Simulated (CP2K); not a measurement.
# singlet SiCl3O+ at 3 levels

Wanted: a comparison of 3 runs (PBE0/TZV2P-MOLOPT-PBE0-GTH, GFN1-xTB, PM6) of singlet SiCl3O+. 

Program for the calculation: CP2K 2026.2.

14 further runs of the same task are left out: 13 that didn't finish, 1 set aside as unsound or not needed.

## 1. The structure to begin with

SiCl3O+ has 5 atoms, charge +1, and is taken as a singlet. As SMILES of the parent species, `[O][Si](Cl)(Cl)Cl`. The shape is that of a PBE0-D4/def2-TZVP optimisation. That shape belongs to the parent species and isn't relaxed for this state.

Bond lengths: O1–Si2 1.645 Å, Si2–Cl3 2.018 Å, Si2–Cl4 2.020 Å, Si2–Cl5 2.018 Å. Angles: O1–Si2–Cl3 111.8°, O1–Si2–Cl4 100.7°, O1–Si2–Cl5 111.8°, Cl3–Si2–Cl4 111.9°, Cl3–Si2–Cl5 108.6°, Cl4–Si2–Cl5 111.9°.

## 2. A single-point energy at PBE0/TZV2P-MOLOPT-PBE0-GTH (core potential) (run 1)

molecule.xyz

```xyz
5

O      0.815000    -1.070800     1.039300
Si     0.038600    -0.018800     0.041000
Cl    -1.536500     0.855600     0.950500
Cl    -0.542800    -1.265500    -1.438700
Cl     1.275600     1.425900    -0.633600
```

qs.inp

```
&GLOBAL
 PROJECT_NAME qs
 RUN_TYPE ENERGY
 PRINT_LEVEL MEDIUM
&END GLOBAL

&FORCE_EVAL
 METHOD Quickstep
 &DFT
  BASIS_SET_FILE_NAME BASIS_MOLOPT_UZH
  BASIS_SET_FILE_NAME BASIS_ADMM_UZH
  POTENTIAL_FILE_NAME POTENTIAL_UZH
  CHARGE 1
  # Quickstep
  &QS
   METHOD GPW
   EPS_DEFAULT 1.0E-10
  &END QS
  # plane-wave cutoff in Ry
  &MGRID
   CUTOFF 400
   REL_CUTOFF 50
   NGRIDS 4
  &END MGRID
  # cluster boundary conditions
  &POISSON
   PERIODIC NONE
   POISSON_SOLVER MULTIPOLE
  &END POISSON
  # self-consistent field
  &SCF
   SCF_GUESS ATOMIC
   EPS_SCF 1.0E-06
   MAX_SCF 50
   &OT
    MINIMIZER CG
    PRECONDITIONER FULL_ALL
   &END OT
   &OUTER_SCF
    EPS_SCF 1.0E-06
    MAX_SCF 10
   &END OUTER_SCF
  &END SCF
  &XC
   &XC_FUNCTIONAL
    &PBE
     SCALE_X 0.75
     SCALE_C 1.0
    &END PBE
   &END XC_FUNCTIONAL
   # exact exchange
   &HF
    FRACTION 0.25
    &SCREENING
     EPS_SCHWARZ 1.0E-09
    &END SCREENING
    &MEMORY
     MAX_MEMORY 1050
    &END MEMORY
   &END HF
  &END XC
  &AUXILIARY_DENSITY_MATRIX_METHOD
   ADMM_TYPE ADMMS
   EXCH_CORRECTION_FUNC PBEX
  &END AUXILIARY_DENSITY_MATRIX_METHOD
  &PRINT
   &MOMENTS
    PERIODIC F
    REFERENCE COM
    MAX_MOMENT 1
   &END MOMENTS
   &MO_CUBES
    NLUMO 1
    NHOMO -1
    WRITE_CUBE F
   &END MO_CUBES
   &HIRSHFELD OFF
   &END HIRSHFELD
  &END PRINT
 &END DFT
 # atoms, cell and kinds
 &SUBSYS
  # vacuum box
  &CELL
   ABC 9.8 9.7 9.5
   PERIODIC NONE
  &END CELL
  &TOPOLOGY
   COORD_FILE_NAME molecule.xyz
   COORD_FILE_FORMAT XYZ
   &CENTER_COORDINATES
   &END CENTER_COORDINATES
  &END TOPOLOGY
  &KIND O
   BASIS_SET ORB TZV2P-MOLOPT-PBE0-GTH-q6
   BASIS_SET AUX_FIT admm-tzp-q6
   POTENTIAL GTH-PBE0-q6
  &END KIND
  &KIND Si
   BASIS_SET ORB TZV2P-MOLOPT-PBE0-GTH-q4
   BASIS_SET AUX_FIT admm-tzp-q4
   POTENTIAL GTH-PBE0-q4
  &END KIND
  &KIND Cl
   BASIS_SET ORB TZV2P-MOLOPT-PBE0-GTH-q7
   BASIS_SET AUX_FIT admm-tzp-q7
   POTENTIAL GTH-PBE0-q7
  &END KIND
 &END SUBSYS
&END FORCE_EVAL
```

The run is started by

```console
$ OMP_NUM_THREADS=1 cp2k.psmp -i qs.inp -o qs.out
```

Output:

```text
CP2K| version string:                                       CP2K version 2026.2
[...]
 GLOBAL| Method name                                                        CP2K
[...]
 GLOBAL| Run type                                                         ENERGY
[...]
 DFT| Spin restricted Kohn-Sham (RKS) calculation                            RKS
 DFT| Multiplicity                                                             1
[...]
 DFT| Charge                                                                   1
[...]
 FUNCTIONAL| PBE:
 QS| Method:                                                                 GPW
[...]
 QS| Density cutoff [a.u.]:                                                200.0
[...]
 QS| Relative density cutoff [a.u.]:                                        25.0
[...]
                             - Atoms:                                          5
[...]
                             - Spherical basis functions:                    145
[...]
 Number of electrons:                                                         30
[...]
     1 OT CG       0.15E+00   11.0     0.11570047       -62.8032004381 -6.28E+01
[...]
  *** SCF run converged in    16 steps ***
[...]
  Overlap energy of the core charge distribution:               0.00000001586408
  Self energy of the core charge distribution:               -151.69301409676129
  Core Hamiltonian energy:                                     36.55844281495141
  Hartree energy:                                              63.59344372391553
  Exchange-correlation energy:                                -10.06347866009867
  Hartree-Fock Exchange energy:                                -2.95041308357736
  Total energy:                                               -64.55501928570629
[...]
 HOMO - LUMO gap [eV] :    1.203532
 ENERGY| Total FORCE_EVAL ( QS ) energy [hartree]            -64.555019285706294
[...]
```

Wall time 14 min (1 thread of Intel Xeon at 2.50GHz (Skylake/Cascade Lake), shared host); peak memory 0.91 GiB.

## 3. The energy at GFN1-xTB (run 2)

molecule.xyz is that of step 2.

qs.inp

```
&GLOBAL
 PROJECT qs
 RUN_TYPE ENERGY
 PRINT_LEVEL MEDIUM
&END GLOBAL

&FORCE_EVAL
 METHOD QUICKSTEP
 &DFT
  CHARGE 1
  # Quickstep
  &QS
   METHOD XTB
   EPS_DEFAULT 1.0E-10
   &XTB
    GFN_TYPE 1
    CHECK_ATOMIC_CHARGES F
   &END XTB
  &END QS
  &POISSON
   PERIODIC NONE
   POISSON_SOLVER ANALYTIC
  &END POISSON
  # SCF settings
  &SCF
   SCF_GUESS ATOMIC
   EPS_SCF 1.0E-06
   MAX_SCF 40
   &OT
    MINIMIZER CG
    PRECONDITIONER FULL_SINGLE_INVERSE
   &END OT
   &OUTER_SCF
    EPS_SCF 1.0E-06
    MAX_SCF 10
   &END OUTER_SCF
  &END SCF
  # extra output
  &PRINT
   &MOMENTS
    PERIODIC F
    REFERENCE COM
    MAX_MOMENT 1
   &END MOMENTS
   &MO_CUBES
    NLUMO 3
    NHOMO -1
    WRITE_CUBE F
   &END MO_CUBES
   &HIRSHFELD OFF
   &END HIRSHFELD
  &END PRINT
 &END DFT
 # structure
 &SUBSYS
  &CELL
   ABC 18.8 18.7 18.5
   PERIODIC NONE
  &END CELL
  &TOPOLOGY
   COORD_FILE_NAME molecule.xyz
   COORD_FILE_FORMAT XYZ
   &CENTER_COORDINATES
   &END CENTER_COORDINATES
  &END TOPOLOGY
 &END SUBSYS
&END FORCE_EVAL
```

The run is started by

```console
$ OMP_NUM_THREADS=1 cp2k.psmp qs.inp > qs.out
```

Output:

```text
CP2K| version string:                                       CP2K version 2026.2
[...]
 GLOBAL| Method name                                                        CP2K
[...]
 GLOBAL| Run type                                                         ENERGY
[...]
                             - Atoms:                                          5
[...]
                             - Spherical basis functions:                     40
[...]
 Number of electrons:                                                         30
[...]
     1 OT CG       0.80E-01    0.0     0.09264554       -18.5810029218 -1.86E+01
[...]
    38 OT CG       0.81E-01    0.0     0.00000067       -18.9076011850 -3.34E-11
  *** SCF run converged in    38 steps ***
[...]
 TB_DIPOLE| Moment [Debye]         -1.86830355       2.22132184      -3.04068159
 TB_DIPOLE| Derivative [a.u.]       0.00000000       0.00000000       0.00000000
[...]
 ENERGY| Total FORCE_EVAL ( QS ) energy [hartree]            -18.907601184993389
[...]
```

It took 3.6 s on 1 thread of Intel Xeon at 2.50GHz (Skylake/Cascade Lake), shared host; peak memory 0.2 GiB.

## 4. A single-point energy at PM6 (run 3)

qs.inp

```
&FORCE_EVAL
   METHOD Quickstep
   &DFT
      CHARGE 1
      MULTIPLICITY 1
      &QS
         METHOD PM6
         EPS_DEFAULT 1.0E-10
         &SE
            &COULOMB
               CUTOFF [angstrom] 50
               RC_RANGE [angstrom] 0
            &END COULOMB
            &EXCHANGE
               CUTOFF [angstrom] 50
               RC_RANGE [angstrom] 0
            &END EXCHANGE
         &END SE
      &END QS
      &POISSON
         PERIODIC NONE
         POISSON_SOLVER ANALYTIC
      &END POISSON
      &SCF
         SCF_GUESS ATOMIC
         EPS_SCF 1.0E-07
         MAX_SCF 40
         &OT ON
            MINIMIZER CG
            PRECONDITIONER FULL_SINGLE_INVERSE
         &END OT
         &OUTER_SCF
            EPS_SCF 1.0E-07
            MAX_SCF 10
         &END OUTER_SCF
      &END SCF
      &PRINT
         &MOMENTS
            PERIODIC F
            REFERENCE COM
            MAX_MOMENT 1
         &END MOMENTS
         &MO_CUBES
            NLUMO 3
            NHOMO -1
            WRITE_CUBE F
         &END MO_CUBES
         &HIRSHFELD OFF
         &END HIRSHFELD
      &END PRINT
   &END DFT
   &SUBSYS
      &CELL
         ABC [angstrom] 18.8 18.7 18.5
         PERIODIC NONE
      &END CELL
      &COORD
         O     10.345450     8.199000    10.489000
         Si     9.569050     9.251000     9.490700
         Cl     7.993950    10.125400    10.400200
         Cl     8.987650     8.004300     8.011000
         Cl    10.806050    10.695700     8.816100
      &END COORD
   &END SUBSYS
&END FORCE_EVAL

&GLOBAL
   PROJECT qs
   RUN_TYPE ENERGY
   PRINT_LEVEL MEDIUM
&END GLOBAL
```

The run is started by

```console
$ OMP_NUM_THREADS=1 cp2k.psmp qs.inp > qs.out
```

Output:

```text
CP2K| version string:                                       CP2K version 2026.2
[...]
 GLOBAL| Method name                                                        CP2K
[...]
 GLOBAL| Run type                                                         ENERGY
[...]
                             - Atoms:                                          5
[...]
                             - Spherical basis functions:                     40
[...]
 Number of electrons:                                                         30
[...]
     1 OT CG       0.80E-01    0.0     0.20040218       -37.8301267058 -3.78E+01
[...]
     3 OT CG       0.11E+00    0.0     0.00000006       -41.0604031342 -2.10E-12
  *** SCF run converged in     3 steps ***
  Core-core repulsion energy [eV]:                           1732.74611917829520
  Core Hamiltonian energy [eV]:                             -1756.92912509295070
  Two-electron integral energy [eV]:                        -2186.25477015033130
  Electronic energy [eV]:                                   -2850.05651016811635
  Total energy [eV]:                                        -1117.31039098982137
  Atomic reference energy [eV]:                              1125.33794671276928
  Heat of formation [kcal/mol]:                               185.11984738928663
[...]
 SE_DIPOLE| Moment [Debye]          1.61338355       0.52838467       1.82008462
 SE_DIPOLE| Derivative [a.u.]       0.00000000       0.00000000       0.00000000
 *** WARNING in qs_scf_post_se.F:140 :: Printing of MO cube files not ***
 *** implemented for Semi-Empirical method.                           ***
 ENERGY| Total FORCE_EVAL ( QS ) energy [hartree]            -41.060403134205806
[...]
```

It took 2.6 s on 1 thread of Intel Xeon at 2.50GHz (Skylake/Cascade Lake), shared host; peak memory 0.19 GiB.

## 5. All runs side by side

```csv
run,level,core potential,scheme,energy (Eh),HOMO energy (eV),wall time
1,PBE0/TZV2P-MOLOPT-PBE0-GTH (core potential),GTH-PBE0,GPW,-64.555019,-15.40,14 min
2,GFN1-xTB,–,–,-18.907601,-17.84,3.6 s
3,PM6,–,–,-41.060403,–,2.6 s
```

## 6. What came out

```
                quantity           value
     run 3: total energy    -41.06040 Eh
run 3: heat of formation  185.1 kcal/mol
```

What this shows: Force-field and semi-empirical energies have zeros of their own, so their totals don't compare. All runs together took 14 min, the longest 14 min.
